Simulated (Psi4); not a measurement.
# CrO3 (chromic anhydride): B3LYP/6-31G(d) (Cartesian functions)

Aim: the vertical ionisation energy of CrO3 (chromic anhydride) at B3LYP/6-31G* (Cartesian functions), from 2 runs. 

The results are computed with Psi4 1.11.

18 further runs of the same task are left out: 16 that didn't finish, 2 set aside as unsound or not needed.

## (1) Starting point

CrO3: 4 atoms, total charge 0, spin state singlet. As SMILES, `[O]=[Cr](=[O])=[O]`. The coordinates come from a PBE0-D4/def2-TZVP relaxation.

Bond lengths: O1–Cr2 1.563 Å, Cr2–O3 1.563 Å, Cr2–O4 1.563 Å. Angles: O1–Cr2–O3 115.3°, O1–Cr2–O4 115.3°, O3–Cr2–O4 115.3°.

## (2) The energy at B3LYP/6-31G(d) (Cartesian functions)

Contents of calc.in:

```
memory 1600 MB

molecule geom {
  0 1
  O
  Cr 1 1.562686
  O 2 1.562694 1 115.27129
  O 2 1.562702 1 115.27115 3 138.15107
  symmetry c1
  no_reorient
  no_com
}

set globals {
  basis                6-31G*
  reference            rks
  puream               false
  e_convergence        1e-09
  d_convergence        1e-08
  scf_type             pk
  dft_radial_points    99
  dft_spherical_points 590
}

E, wfn = energy("b3lyp", return_wfn=True)
oeprop(wfn, "WIBERG_LOWDIN_INDICES", "MULLIKEN_CHARGES", "QUADRUPOLE")
```

Run with:

```console
$ psi4 calc.in calc.out -n 1
```

calc.out:

```text
[...]
  Running in c1 symmetry.
[...]
  Nuclear repulsion =  233.538852416399806
[...]
  Multiplicity = 1
[...]
  Nalpha       = 24
  Nbeta        = 24
[...]
    Number of basis functions: 84
[...]
   @RKS iter   1: -1269.69024902902993   -8.41372e-01   1.27351e-02 DIIS/ADIIS
[...]
   @RKS iter  13: -1270.05632897947771   -1.01636e-10   5.76893e-09 DIIS
[...]
    Orbital Energies [Eh]
    ---------------------
    Doubly Occupied:
       1A   -215.905596     2A    -24.922108     3A    -21.212115
       4A    -21.211820     5A    -21.211820     6A    -19.207661
       7A    -19.207659     8A    -19.207656     9A     -3.052981
      10A     -2.004979    11A     -2.004977    12A     -1.995069
      13A     -0.963038    14A     -0.940643    15A     -0.940641
      16A     -0.464236    17A     -0.464236    18A     -0.430858
      19A     -0.430854    20A     -0.427444    21A     -0.364461
      22A     -0.348497    23A     -0.348497    24A     -0.321798
[...]
  @RKS Final Energy: -1270.05632897947771
   => Energetics <=
    Nuclear Repulsion Energy =            233.5388524163998056
    One-Electron Energy =               -2209.4791102849949311
    Two-Electron Energy =                 765.7385840560654060
    DFT Exchange-Correlation Energy =     -59.8546551669481630
    Empirical Dispersion Energy =           0.0000000000000000
    VV10 Nonlocal Energy =                  0.0000000000000000
    Total Energy =                      -1270.0563289794779394
[...]
 Multipole Moments:
 ------------------------------------------------------------------------------------
     Multipole            Electronic (a.u.)      Nuclear  (a.u.)        Total (a.u.)
 ------------------------------------------------------------------------------------
 L = 1.  Multiply by 2.5417464519 to convert [e a0] to [Debye]
 Dipole X            :         -1.5767696            0.5642442           -1.0125253
 Dipole Y            :          0.6028594           -0.2157347            0.3871246
 Dipole Z            :          0.3820376           -0.1367167            0.2453209
 Magnitude           :                                                    1.1114204
 L = 2.  Multiply by 1.3450342976 to convert [e a0^2] to [Debye ang]
 Quadrupole XX       :        -41.5336229           21.1684577          -20.3651652
 Quadrupole XY       :        -32.0745008           29.9687668           -2.1057341
[...]
  Mulliken Charges: (a.u.)
   Center  Symbol    Alpha    Beta     Spin     Total
       1     O     4.21583  4.21583  0.00000 -0.43166
       2    CR    11.35251 11.35251  0.00000  1.29499
       3     O     4.21583  4.21583  0.00000 -0.43166
       4     O     4.21583  4.21583  0.00000 -0.43167
   Total alpha = 24.00000, Total beta = 24.00000, Total charge = -0.00000
  Wiberg Bond Indices using Orthogonal Lowdin Orbitals:
[...]
```

Run time: 6.3 s. Hardware: 1 thread of Intel Xeon 6975P-C (Granite Rapids), shared host; peak memory 0.79 GiB.

## (3) The doublet cation: energy and gradient at UB3LYP/6-31G(d) (Cartesian functions)

Contents of cro3_ase.py:

```python
import numpy as np
from ase.calculators.psi4 import Psi4
from ase import Atoms

mol = Atoms(['O', 'Cr', 'O', 'O'], positions=[
    [-1.163680, -0.584640, 0.796540],
    [0.035750, 0.194420, 0.166920],
    [1.408990, -0.550380, 0.205610],
    [-0.281060, 0.940610, -1.169070],
])
calc = Psi4(atoms=mol, method='b3lyp', basis='6-31G*', memory='1600MB', num_threads=1, charge=1, multiplicity=2, label='psi4-calc', reference='uks')
calc.psi4.set_options({'puream': False, 'e_convergence': 1e-09, 'd_convergence': 1e-08, 'scf_type': 'pk', 'dft_radial_points': 99, 'dft_spherical_points': 590, 'maxiter': 100})
mol.calc = calc

forces = mol.get_forces()
print(f'energy: {mol.get_potential_energy():.6f} eV')
print('forces / eV A^-1')
print(np.round(forces, 5))
```

Run with:

```console
$ python cro3_ase.py
```

psi4-calc.dat:

```text
[...]
  Running in c1 symmetry.
[...]
  Nuclear repulsion =  233.538852944693843
[...]
  Multiplicity = 2
[...]
  Nalpha       = 24
  Nbeta        = 23
[...]
    Number of basis functions: 84
[...]
   @UKS iter   1: -1269.35607412437184   -5.07200e-01   1.19013e-02 ADIIS/DIIS
[...]
   @UKS iter  25: -1269.62971894165184   -7.95808e-12   7.88540e-09 DIIS
[...]
   @S^2 Observed:                8.277467726E-01
[...]
    Orbital Energies [Eh]
    ---------------------
    Alpha Occupied:
       1A   -216.205340     2A    -25.219615     3A    -21.510520
       4A    -21.509427     5A    -21.509426     6A    -19.548024
       7A    -19.548006     8A    -19.547990     9A     -3.344063
      10A     -2.296955    11A     -2.296954    12A     -2.283046
      13A     -1.290696    14A     -1.268397    15A     -1.268373
      16A     -0.777877    17A     -0.777862    18A     -0.734016
      19A     -0.734008    20A     -0.729988    21A     -0.674057
      22A     -0.670078    23A     -0.670071    24A     -0.668574
    Alpha Virtual:
      25A     -0.468852    26A     -0.431351    27A     -0.431343
[...]
  @UKS Final Energy: -1269.62971894165184
   => Energetics <=
    Nuclear Repulsion Energy =            233.5388529446938435
    One-Electron Energy =               -2194.7852887196204392
    Two-Electron Energy =                 751.1267007704601610
    DFT Exchange-Correlation Energy =     -59.5099839371853534
    Empirical Dispersion Energy =           0.0000000000000000
    VV10 Nonlocal Energy =                  0.0000000000000000
    Total Energy =                      -1269.6297189416516176
[...]
 Multipole Moments:
 ------------------------------------------------------------------------------------
     Multipole            Electronic (a.u.)      Nuclear  (a.u.)        Total (a.u.)
 ------------------------------------------------------------------------------------
 L = 1.  Multiply by 2.5417464519 to convert [e a0] to [Debye]
 Dipole X            :          0.2094859           -0.0855815            0.1239044
 Dipole Y            :          1.1390261           -0.4654137            0.6736124
 Dipole Z            :          0.9776846           -0.3995878            0.5780968
 Magnitude           :                                                    0.8962711
[...]
  -Total Gradient:
     Atom            X                  Y                   Z
    ------   -----------------  -----------------  -----------------
       1        0.019770691138     0.019912118774    -0.002760266179
       2       -0.006586585543    -0.035863966201    -0.030841947818
       3       -0.019544500096     0.019409223212     0.006285875595
       4        0.006342528855    -0.003435564794     0.027343507966
[...]
```

Standard output:

```text
energy: -34548.384390 eV
forces / eV A^-1
[[-1.01665 -1.02392  0.14194]
 [ 0.3387   1.8442   1.58596]
 [ 1.00502 -0.99806 -0.32323]
 [-0.32615  0.17666 -1.40606]]
```

It took 20 s on 1 thread of Intel Xeon 6975P-C (Granite Rapids), shared host; peak memory 0.83 GiB.

## (4) What came out

At B3LYP/6-31G* (Cartesian functions):

```
                                          quantity           value
                        singlet CrO3: total energy  -1270.05633 Eh
                       singlet CrO3: dipole moment          2.82 D
                         singlet CrO3: HOMO energy        -8.76 eV
                         singlet CrO3: LUMO energy        -5.28 eV
                       singlet CrO3: HOMO–LUMO gap         3.48 eV
                      doublet cation: total energy  -1269.62972 Eh
doublet cation: HOMO energy (highest over α and β)       -16.89 eV
 doublet cation: LUMO energy (lowest over α and β)       -14.45 eV
                              doublet cation: ⟨S²⟩           0.828
          doublet cation: largest force on an atom      2.456 eV/Å
vertical ionisation energy (to the doublet cation)       11.609 eV
```

Removing an electron at fixed nuclei costs 11.61 eV (1120 kJ/mol). −ε(HOMO) before ionisation, 8.76 eV, is 2.85 eV below this ionisation energy. Mulliken charges (singlet CrO3) run from -0.43 on O4 to +1.29 on Cr2; they depend strongly on the basis.
